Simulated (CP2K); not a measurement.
# SiN2H6O (SMILES N[SiH](N)O) at BLYP-D3(BJ)/DZVP-MOLOPT-SR-GTH (core potential), part 2 of 2

CP2K 2026.2. Earlier steps stand in the parts before.

**3. The distorted shape**

qs.inp

```
&force_eval
   method QS
   &dft
      basis_set_file_name BASIS_MOLOPT
      potential_file_name GTH_POTENTIALS
      # Quickstep
      &qs
         method GPW
         eps_default 1.0E-10
      &end qs
      &mgrid
         cutoff 400
         rel_cutoff 50
         ngrids 4
      &end mgrid
      # cluster boundary conditions
      &poisson
         periodic NONE
         poisson_solver MULTIPOLE
      &end poisson
      # self-consistent field
      &scf
         scf_guess ATOMIC
         eps_scf 1.0E-06
         max_scf 80
         added_mos 3
         &diagonalization
            algorithm STANDARD
         &end diagonalization
         &mixing
            method BROYDEN_MIXING
            alpha 0.3
            nbuffer 8
         &end mixing
      &end scf
      # functional
      &xc
         &xc_functional BLYP
         &end xc_functional
         &vdw_potential
            potential_type PAIR_POTENTIAL
            &pair_potential
               type DFTD3(BJ)
               parameter_file_name dftd3.dat
               reference_functional BLYP
               r_cutoff 15
            &end pair_potential
         &end vdw_potential
      &end xc
      &print
         &moments
            periodic F
            reference COM
            max_moment 1
         &end moments
         &mo ON
            energies T
            occupation_numbers T
            ndigits 6
            &each
               qs_scf 0
            &end each
            add_last NUMERIC
         &end mo
         &hirshfeld OFF
         &end hirshfeld
      &end print
   &end dft
   # atoms, cell and kinds
   &subsys
      &cell
         abc 10.1 11.2 10.6
         periodic NONE
      &end cell
      &coord
         N     -0.664382     1.415795    -0.251828
         Si     0.603418     0.285995    -0.026928
         N     -0.248600    -1.249800     0.847400
         O      1.317818     0.081995    -1.498228
         H     -0.509582     2.236595    -0.814228
         H     -1.302082     1.605595     0.504172
         H      1.753818     0.659795     0.829972
         H     -1.123500    -1.625000     0.519700
         H      0.302300    -1.942900     1.325300
         H      0.731918    -0.117105    -2.230628
      &end coord
      &topology
         &center_coordinates
         &end center_coordinates
      &end topology
      &kind N
         basis_set DZVP-MOLOPT-SR-GTH-q5
         potential GTH-BLYP-q5
      &end kind
      &kind Si
         basis_set DZVP-MOLOPT-SR-GTH-q4
         potential GTH-BLYP-q4
      &end kind
      &kind O
         basis_set DZVP-MOLOPT-SR-GTH-q6
         potential GTH-BLYP-q6
      &end kind
      &kind H
         basis_set DZVP-MOLOPT-SR-GTH-q1
         potential GTH-BLYP-q1
      &end kind
   &end subsys
&end force_eval
&global
   project qs
   run_type ENERGY
   print_level MEDIUM
&end global
```

On the command line:

```bash
$ OMP_NUM_THREADS=1 cp2k.psmp -i qs.inp > qs.out 2>&1
```

The log of the run:

```text
CP2K| version string:                                       CP2K version 2026.2
 CP2K| Input file name                                                    qs.inp

 GLOBAL| Basis set file name                                        BASIS_MOLOPT
 GLOBAL| Potential file name                                      GTH_POTENTIALS
 GLOBAL| Coordinate file name                                      __STD_INPUT__
 GLOBAL| Method name                                                        CP2K
 GLOBAL| Project name                                                         qs
 GLOBAL| Run type                                                         ENERGY
 GLOBAL| FFT library                                                       FFTW3
 GLOBAL| Diagonalization library                                       ScaLAPACK
 GLOBAL| Global print level                                               MEDIUM
 GLOBAL| Total number of message passing processes                             1
 GLOBAL| Number of threads for this process                                    1
 GLOBAL| CPU model name                                                  UNKNOWN

 CELL| Volume [angstrom^3]:                                          1199.072000
 CELL| Vector a [angstrom]:      10.100     0.000     0.000   |a| =    10.100000
 CELL| Vector b [angstrom]:       0.000    11.200     0.000   |b| =    11.200000
 CELL| Vector c [angstrom]:       0.000     0.000    10.600   |c| =    10.600000
 CELL| Angle (b,c), alpha [degree]:                                    90.000000
 CELL| Angle (a,c), beta  [degree]:                                    90.000000
 CELL| Angle (a,b), gamma [degree]:                                    90.000000
 CELL| Numerically orthorhombic:                                             YES
 CELL| Periodicity                                                          NONE

 GENERATE|  Preliminary Number of Bonds generated:                             0
 GENERATE|  Achieved consistency in connectivity generation.

 PW_GRID| Information for grid number                                          1
 PW_GRID| Cutoff [a.u.]                                                     25.4
 PW_GRID| spherical cutoff:                                                   NO
 PW_GRID|   Bounds   1              0      49                Points:          50
 PW_GRID|   Bounds   2              0      49                Points:          50
 PW_GRID|   Bounds   3              0      49                Points:          50
 PW_GRID| Volume element (a.u.^3)  0.6473E-01     Volume (a.u.^3)      8091.7390
 PW_GRID| Grid span                                                    HALFSPACE

 DFT| Spin restricted Kohn-Sham (RKS) calculation                            RKS
 DFT| Multiplicity                                                             1
 DFT| Number of spin states                                                    1
 DFT| Charge                                                                   0
 DFT| Self-interaction correction (SIC)                                       NO
 DFT| Cutoffs: density                                              1.000000E-10
 DFT|          gradient                                             1.000000E-10
 DFT|          tau                                                  1.000000E-10
 DFT|          cutoff_smoothing_range                               0.000000E+00
 DFT| XC density smoothing                                                  NONE
 DFT| XC derivatives                                                          PW

 FUNCTIONAL| BECKE88:
 FUNCTIONAL| LYP:

 vdW POTENTIAL|                                                   Pair Potential
 vdW POTENTIAL|          DFT-D3 (Version 3.1)
 vdW POTENTIAL|          Potential Form: S. Grimme et al, JCP 132: 154104 (2010)
 vdW POTENTIAL|          BJ Damping: S. Grimme et al, JCC 32: 1456 (2011)
 vdW POTENTIAL|          Cutoff Radius [Bohr]:                             28.35
 vdW POTENTIAL|          s6 Scaling Factor:                               1.0000
 vdW POTENTIAL|          a1 Damping Factor:                               0.4298
 vdW POTENTIAL|          s8 Scaling Factor:                               2.6996
 vdW POTENTIAL|          a2 Damping Factor:                               4.2359
 vdW POTENTIAL|          Cutoff for CN calculation:                   0.1000E-05

 QS| Method:                                                                 GPW
 QS| Density plane wave grid type                        NON-SPHERICAL FULLSPACE
 QS| Number of grid levels:                                                    4
 QS| Density cutoff [a.u.]:                                                200.0
 QS| Multi grid cutoff [a.u.]: 1) grid level                               200.0
 QS|                           2) grid level                                66.7
 QS|                           3) grid level                                22.2
 QS|                           4) grid level                                 7.4
 QS| Grid level progression factor:                                          3.0
 QS| Relative density cutoff [a.u.]:                                        25.0
 QS| Interaction thresholds: eps_pgf_orb:                                1.0E-05
 QS|                         eps_filter_matrix:                          0.0E+00
 QS|                         eps_core_charge:                            1.0E-12
 QS|                         eps_rho_gspace:                             1.0E-10
 QS|                         eps_rho_rspace:                             1.0E-10
 QS|                         eps_gvg_rspace:                             1.0E-05
[... 160 lines left out ...]
  Step     Update method      Time    Convergence         Total energy    Change
[... 1 line left out ...]
  Decoupling Energy:                                               0.0000025909
[... 1 line left out ...]
  Decoupling Energy:                                               0.0000019603
[... 1 line left out ...]
  Decoupling Energy:                                               0.0000107452
[... 1 line left out ...]
  Decoupling Energy:                                               0.0000375396
[... 1 line left out ...]
  Decoupling Energy:                                               0.0000521944
[... 1 line left out ...]
  Decoupling Energy:                                               0.0000630960
[... 1 line left out ...]
  Decoupling Energy:                                               0.0000712860
[... 1 line left out ...]
  Decoupling Energy:                                               0.0000810678
[... 1 line left out ...]
  Decoupling Energy:                                               0.0000882932
[... 1 line left out ...]
  Decoupling Energy:                                               0.0000907865
[... 1 line left out ...]
  Decoupling Energy:                                               0.0000903096
[... 1 line left out ...]
  Decoupling Energy:                                               0.0000896425
[... 1 line left out ...]
  Decoupling Energy:                                               0.0000894422
[... 1 line left out ...]
  Decoupling Energy:                                               0.0000891750
[... 1 line left out ...]
  Decoupling Energy:                                               0.0000891325
[... 1 line left out ...]
  Decoupling Energy:                                               0.0000891040
[... 1 line left out ...]
  Decoupling Energy:                                               0.0000890805
[... 1 line left out ...]
  Decoupling Energy:                                               0.0000890677
[... 1 line left out ...]
  Decoupling Energy:                                               0.0000890634
[... 1 line left out ...]
  Decoupling Energy:                                               0.0000890484
[... 1 line left out ...]
  Decoupling Energy:                                               0.0000890416
[... 1 line left out ...]
  Decoupling Energy:                                               0.0000890391
[... 1 line left out ...]
  Decoupling Energy:                                               0.0000890403
[... 1 line left out ...]
  Decoupling Energy:                                               0.0000890405
[... 2 lines left out ...]
  *** SCF run converged in    24 steps ***

  Electronic density on regular grids:        -26.0000000004       -0.0000000004
  Core density on regular grids:               25.9999999983       -0.0000000017
  Total charge density on r-space grids:       -0.0000000021
  Total charge density g-space grids:          -0.0000000021

  Overlap energy of the core charge distribution:               0.00000046619383
  Self energy of the core charge distribution:               -110.30331325103020
  Core Hamiltonian energy:                                     32.04882692354548
  Hartree energy:                                              46.78138682620717
  Exchange-correlation energy:                                -11.94496863301628
  Dispersion energy:                                           -0.01369400660882

  Total energy:                                               -43.43176167470882

 MO| EIGENVALUES AND OCCUPATION NUMBERS
 MO|
 MO|  Index      Eigenvalue [a.u.]        Eigenvalue [eV]             Occupation
 MO|      1              -0.913882             -24.868002               2.000000
 MO|      2              -0.771586             -20.995918               2.000000
 MO|      3              -0.726016             -19.755892               2.000000
[... 12 lines of this table left out ...]
 MO|     16               0.059760               1.626165               0.000000
 MO| Sum:                                                              26.000000
 MO| E(Fermi):           -0.193790 a.u.         -5.273297 eV
 MO| Band gap:            0.233056 a.u.          6.341780 eV

 !-----------------------------------------------------------------------------!
                     Mulliken Population Analysis

 #  Atom  Element  Kind  Atomic population                           Net charge
       1     N        1          5.272898                             -0.272898
       2     Si       2          3.510411                              0.489589
       3     N        1          5.429372                             -0.429372
[... 6 lines of this table left out ...]
      10     H        4          0.855166                              0.144834
 # Total charge                             26.000000                 -0.000000

 !-----------------------------------------------------------------------------!

 ELECTRIC/MAGNETIC MOMENTS
  Reference Point [Bohr]              9.72314638     10.60706323     10.47800945
  Charges
    Electronic=    -26.00000000    Core=    26.00000000    Total=    -0.00000000
  Dipoles are based on the traditional operator.
  Dipole moment [Debye]
    X= -0.1405947E+01 Y=  0.5858455E+00 Z= -0.5741262E+00  Total=      1.6277352

 ENERGY| Total FORCE_EVAL ( QS ) energy [hartree]            -43.431761674708824

 MEMORY| Estimated peak process memory [MiB]                                1584

 -------------------------------------------------------------------------------
 ----                             MULTIGRID INFO                            ----
 -------------------------------------------------------------------------------
 count for grid        1:          15190          cutoff [a.u.]          200.00
 count for grid        2:           8147          cutoff [a.u.]           66.67
 count for grid        3:           5646          cutoff [a.u.]           22.22
 count for grid        4:           1354          cutoff [a.u.]            7.41
 total gridlevel count  :          30337

 -------------------------------------------------------------------------------
 -                                                                             -
 -                                T I M I N G                                  -
 -                                                                             -
 -------------------------------------------------------------------------------
 SUBROUTINE                       CALLS  ASD         SELF TIME        TOTAL TIME
                                MAXIMUM       AVERAGE  MAXIMUM  AVERAGE  MAXIMUM
 CP2K                                 1  1.0    0.142    0.142   31.604   31.604
 qs_energies                          1  2.0    0.000    0.000   30.856   30.856
 scf_env_do_scf                       1  3.0    0.000    0.000   30.287   30.287
 scf_env_do_scf_inner_loop           24  4.0    0.010    0.010   30.287   30.287
 qs_ks_update_qs_env                 24  5.0    0.000    0.000   20.742   20.742
 rebuild_ks_matrix                   24  6.0    0.000    0.000   20.741   20.741
 qs_ks_build_kohn_sham_matrix        24  7.0    0.003    0.003   20.741   20.741
 fft_wrap_pw1pw2                    437 10.1    0.007    0.007   18.853   18.853
 fft_wrap_pw1pw2_200                290 11.4    2.680    2.680   18.270   18.270
 qs_vxc_create                       24  8.0    0.000    0.000   14.755   14.755
 xc_vxc_pw_create                    24  9.0    0.241    0.241   14.755   14.755
 xc_pw_derive                       144 11.0    0.002    0.002   10.306   10.306
 fft3d_s                            438 12.1    8.435    8.435    8.441    8.441
 xc_pw_divergence                    24 10.0    0.001    0.001    7.699    7.699
 xc_rho_set_and_dset_create          24 10.0    0.678    0.678    6.723    6.723
 -------------------------------------------------------------------------------

 -------------------------------------------------------------------------------
```

Run time: 32 s. Hardware: 1 thread of Arm Neoverse V2, shared host; peak memory 1.6 GiB.

**4. What came out**

The summary covers parts 1 to 2.

At BLYP-D3(BJ)/DZVP-MOLOPT-SR-GTH (core potential):

| quantity | value |
| --- | --- |
| first shape: total energy | -43.45099 Eh |
| first shape: dipole moment | 1.84 D |
| first shape: HOMO energy | -5.89 eV |
| first shape: LUMO energy | 1.54 eV |
| first shape: HOMO–LUMO gap | 7.42 eV |
| first shape: dispersion energy | -37.37 kJ/mol |
| distorted shape: total energy | -43.43176 Eh |
| distorted shape: dipole moment | 1.63 D |
| distorted shape: HOMO energy | -5.27 eV |
| distorted shape: LUMO energy | 1.07 eV |
| distorted shape: HOMO–LUMO gap | 6.34 eV |
| distorted shape: dispersion energy | -35.95 kJ/mol |
| energy change with the Si2–N3 bond stretched from 1.706 to 1.962 Å | 0.523 eV |

What this shows: With the Si2–N3 bond stretched from 1.706 to 1.962 Å the energy rises by 0.52 eV (50.5 kJ/mol). The first shape isn't relaxed at this level, so the change isn't measured from a minimum.
